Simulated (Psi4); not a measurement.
# B2PLYP/def2-SVP (core potential, density fitting for correlation) run of SnCl2F2 (SMILES [F][Sn]([F])([Cl])[Cl])

Aim: the energy change on altering one bond length of SnCl2F2 at B2PLYP/def2-SVP (core potential, density fitting for correlation), from 2 runs. 

The calculation is run with Psi4 1.11.

11 further runs of the same task are left out: 10 that didn't finish, 1 set aside as unsound or not needed.

### Step 1. The system as given

The species is SnCl2F2 (5 atoms), meant as a singlet with charge 0. As SMILES, `[F][Sn]([F])([Cl])[Cl]`. Geometry: relaxed at PBE0-D4/def2-TZVP.

Bond lengths: F1–Sn2 1.887 Å, Sn2–F3 1.887 Å, Sn2–Cl4 2.271 Å, Sn2–Cl5 2.271 Å. Angles: F1–Sn2–F3 105.5°, F1–Sn2–Cl4 109.3°, F1–Sn2–Cl5 109.3°, F3–Sn2–Cl4 109.2°, F3–Sn2–Cl5 109.2°, Cl4–Sn2–Cl5 114.0°.

### Step 2. A single-point energy at B2PLYP/def2-SVP (core potential, density fitting for correlation)

The input, input.dat:

```
memory 2200 mb

molecule {
  0 1
  F     -0.136000    -0.318500     1.871500
  Sn     0.031600    -0.036600     0.013600
  F      1.509000    -1.080200    -0.523100
  Cl    -1.837700    -0.793000    -1.030000
  Cl     0.483000     2.154700    -0.373400
  units angstrom
  symmetry c1
  no_reorient
  no_com
}

set basis def2-SVP
set puream true
set e_convergence 1e-09
set d_convergence 1e-08
set scf_type pk
set dft_radial_points 99
set dft_spherical_points 590
set num_frozen_docc 16

E, wfn = energy("b2plyp", return_wfn=True)
```

The run is started by

```
$ psi4 -i input.dat -o output.dat -n 1
```

output.dat:

```text
[...]
    !!!  WARNING: ECP capability is in beta. Please check occupations closely.  !!!
[...]
  Running in c1 symmetry.
[...]
  Nuclear repulsion =  435.160608896010217
[...]
  Multiplicity = 1
[...]
  Nalpha       = 37
  Nbeta        = 37
[...]
    Number of basis functions: 90
[...]
   @RKS iter   1: -1332.97674433647876   -1.72063e+00   6.66613e-03 ADIIS/DIIS
[...]
   @RKS iter  11: -1333.11011223863534   -1.06866e-11   8.93028e-09 DIIS
[...]
    Orbital Energies [Eh]
    ---------------------
    Doubly Occupied:
       1A   -102.920675     2A   -102.920646     3A    -25.352936
       4A    -25.352905     5A     -9.953874     6A     -9.953863
       7A     -7.599419     8A     -7.599410     9A     -7.593475
      10A     -7.593465    11A     -7.593464    12A     -7.593458
      13A     -5.532334    14A     -3.813049    15A     -3.811783
      16A     -3.811154    17A     -1.347355    18A     -1.335088
      19A     -1.271836    20A     -1.262999    21A     -1.262488
      22A     -1.246101    23A     -1.218223    24A     -0.970945
      25A     -0.955228    26A     -0.636026    27A     -0.543078
      28A     -0.535027    29A     -0.534987    30A     -0.510644
      31A     -0.503039    32A     -0.492434    33A     -0.462258
      34A     -0.429556    35A     -0.427996    36A     -0.420967
[...]
  @RKS Final Energy: -1333.11011223863534
   => Energetics <=
    Nuclear Repulsion Energy =            435.1606088960102170
    One-Electron Energy =               -2792.4128036023062123
    Two-Electron Energy =                1069.8598914165554561
    DFT Exchange-Correlation Energy =     -45.7178089488948487
    Empirical Dispersion Energy =           0.0000000000000000
    VV10 Nonlocal Energy =                  0.0000000000000000
    Total Energy =                      -1333.1101122386353381
[...]
 Multipole Moments:
 ------------------------------------------------------------------------------------
     Multipole            Electronic (a.u.)      Nuclear  (a.u.)        Total (a.u.)
 ------------------------------------------------------------------------------------
 L = 1.  Multiply by 2.5417464519 to convert [e a0] to [Debye]
 Dipole X            :         18.4904882          -18.8551204           -0.3646322
 Dipole Y            :        -18.0659938           18.4350342            0.3690404
 Dipole Z            :         21.2188099          -21.5863415           -0.3675316
 Magnitude           :                                                    0.6357884
[...]
```

Run time: 6.6 s. Hardware: 1 thread of Intel Xeon 6975P-C (Granite Rapids), shared host; peak memory 0.82 GiB.

### Step 3. The distorted shape, same level

The input, input.json:

```json
{
 "schema_name": "qcschema_input",
 "schema_version": 1,
 "molecule": {
  "schema_name": "qcschema_molecule",
  "schema_version": 2,
  "symbols": ["F", "Sn", "F", "Cl", "Cl"],
  "geometry": [2.56890692, 0.54160874, 5.11428108, 2.88562502, 1.07432253, 1.60335892, 5.6775064, -0.89779565, 0.58914291, -3.4727497, -1.49855282, -1.94641791, 3.73864739, 5.21527939, 0.87203491],
  "molecular_charge": 0,
  "molecular_multiplicity": 1,
  "fix_symmetry": "c1"
 },
 "driver": "energy",
 "model": {
  "method": "b2plyp",
  "basis": "def2-SVP"
 },
 "keywords": {
  "reference": "rks",
  "puream": true,
  "e_convergence": 1e-09,
  "d_convergence": 1e-08,
  "scf_type": "pk",
  "dft_radial_points": 99,
  "dft_spherical_points": 590,
  "num_frozen_docc": 16
 }
}
```

The run is started by

```
$ psi4 --qcschema input.json -n 1 --memory 2200MB
```

stdout:

```text
[...]
    !!!  WARNING: ECP capability is in beta. Please check occupations closely.  !!!
[...]
  Running in c1 symmetry.
[...]
  Nuclear repulsion =  368.963089853878898
[...]
  Multiplicity = 1
[...]
  Nalpha       = 37
  Nbeta        = 37
[...]
    Number of basis functions: 90
[...]
   @RKS iter   1: -1332.66569285279866   -1.79483e+00   7.38433e-03 ADIIS/DIIS
[...]
   @RKS iter  22: -1332.94899001845624   -4.32010e-12   6.50013e-09 DIIS
[...]
    Orbital Energies [Eh]
    ---------------------
    Doubly Occupied:
       1A   -102.949984     2A   -102.857525     3A    -25.380552
       4A    -25.380523     5A     -9.982998     6A     -9.885730
       7A     -7.628698     8A     -7.622483     9A     -7.622260
      10A     -7.533217    11A     -7.524769    12A     -7.524761
      13A     -5.559127    14A     -3.840054    15A     -3.837209
      16A     -3.836599    17A     -1.372264    18A     -1.360061
      19A     -1.293392    20A     -1.288400    21A     -1.287052
      22A     -1.268334    23A     -1.242741    24A     -0.988843
      25A     -0.857858    26A     -0.653909    27A     -0.564069
      28A     -0.557380    29A     -0.550040    30A     -0.534059
      31A     -0.527909    32A     -0.504932    33A     -0.452273
      34A     -0.449098    35A     -0.343309    36A     -0.343267
[...]
  @RKS Final Energy: -1332.94899001845624
   => Energetics <=
    Nuclear Repulsion Energy =            368.9630898538788983
    One-Electron Energy =               -2659.8342691599491445
    Two-Electron Energy =                1003.5761693381630266
    DFT Exchange-Correlation Energy =     -45.6539800505490092
    Empirical Dispersion Energy =           0.0000000000000000
    VV10 Nonlocal Energy =                  0.0000000000000000
    Total Energy =                      -1332.9489900184562430
[...]
 Multipole Moments:
 ------------------------------------------------------------------------------------
     Multipole            Electronic (a.u.)      Nuclear  (a.u.)        Total (a.u.)
 ------------------------------------------------------------------------------------
 L = 1.  Multiply by 2.5417464519 to convert [e a0] to [Debye]
 Dipole X            :         24.9243889          -24.0596858            0.8647031
 Dipole Y            :         -0.8085135            1.7603744            0.9518608
 Dipole Z            :         17.3826974          -17.0911055            0.2915919
 Magnitude           :                                                    1.3186267
[...]
```

The result, in JSON:

```text
{
 "driver": "energy",
 "model": {
  "method": "b2plyp",
  "basis": "def2-SVP"
 },
 "success": true,
 "return_result": -1333.213458467672,
 "properties": {
  "calcinfo_nbasis": 90,
  "calcinfo_nmo": 90,
  "calcinfo_nalpha": 37,
  "calcinfo_nbeta": 37,
  "calcinfo_natom": 5,
  "nuclear_repulsion_energy": 368.9630898538789,
  "return_energy": -1333.213458467672,
  "scf_one_electron_energy": -2659.834269159949,
  "scf_two_electron_energy": 1003.576169338163,
  "scf_xc_energy": -45.65398005054901,
  "scf_dipole_moment": [0.8647030648382703, 0.9518608472020524, 0.29159189398375673],
  "scf_total_energy": -1332.9489900184562,
  "scf_iterations": 22
 }
}
```

Wall time 9.9 s (1 thread of Intel Xeon 6975P-C (Granite Rapids), shared host); peak memory 0.77 GiB.

### Step 4. Results

At B2PLYP/def2-SVP (core potential, density fitting for correlation), 16 core orbitals frozen:

| quantity | value |
| --- | --- |
| first shape: total energy | -1333.35410 Eh |
| first shape: HOMO energy (SCF part's orbitals) | -11.33 eV |
| first shape: LUMO energy (SCF part's orbitals) | -1.74 eV |
| first shape: HOMO–LUMO gap (SCF part's orbitals) | 9.59 eV |
| distorted shape: total energy | -1333.21346 Eh |
| distorted shape: HOMO energy (SCF part's orbitals) | -8.83 eV |
| distorted shape: LUMO energy (SCF part's orbitals) | -5.77 eV |
| distorted shape: HOMO–LUMO gap (SCF part's orbitals) | 3.06 eV |
| energy change with the Sn2–Cl4 bond stretched from 2.271 to 4.087 Å | 3.827 eV |

What this shows: One bond (distorted shape) is far stretched, which a spin-restricted single reference describes badly; perturbation theory on it can break down and give far too much correlation. With the Sn2–Cl4 bond stretched from 2.271 to 4.087 Å the energy rises by 3.83 eV (369 kJ/mol). The first shape isn't relaxed at this level, so the change isn't measured from a minimum. A restricted reference can't describe the breaking bond well at this length.
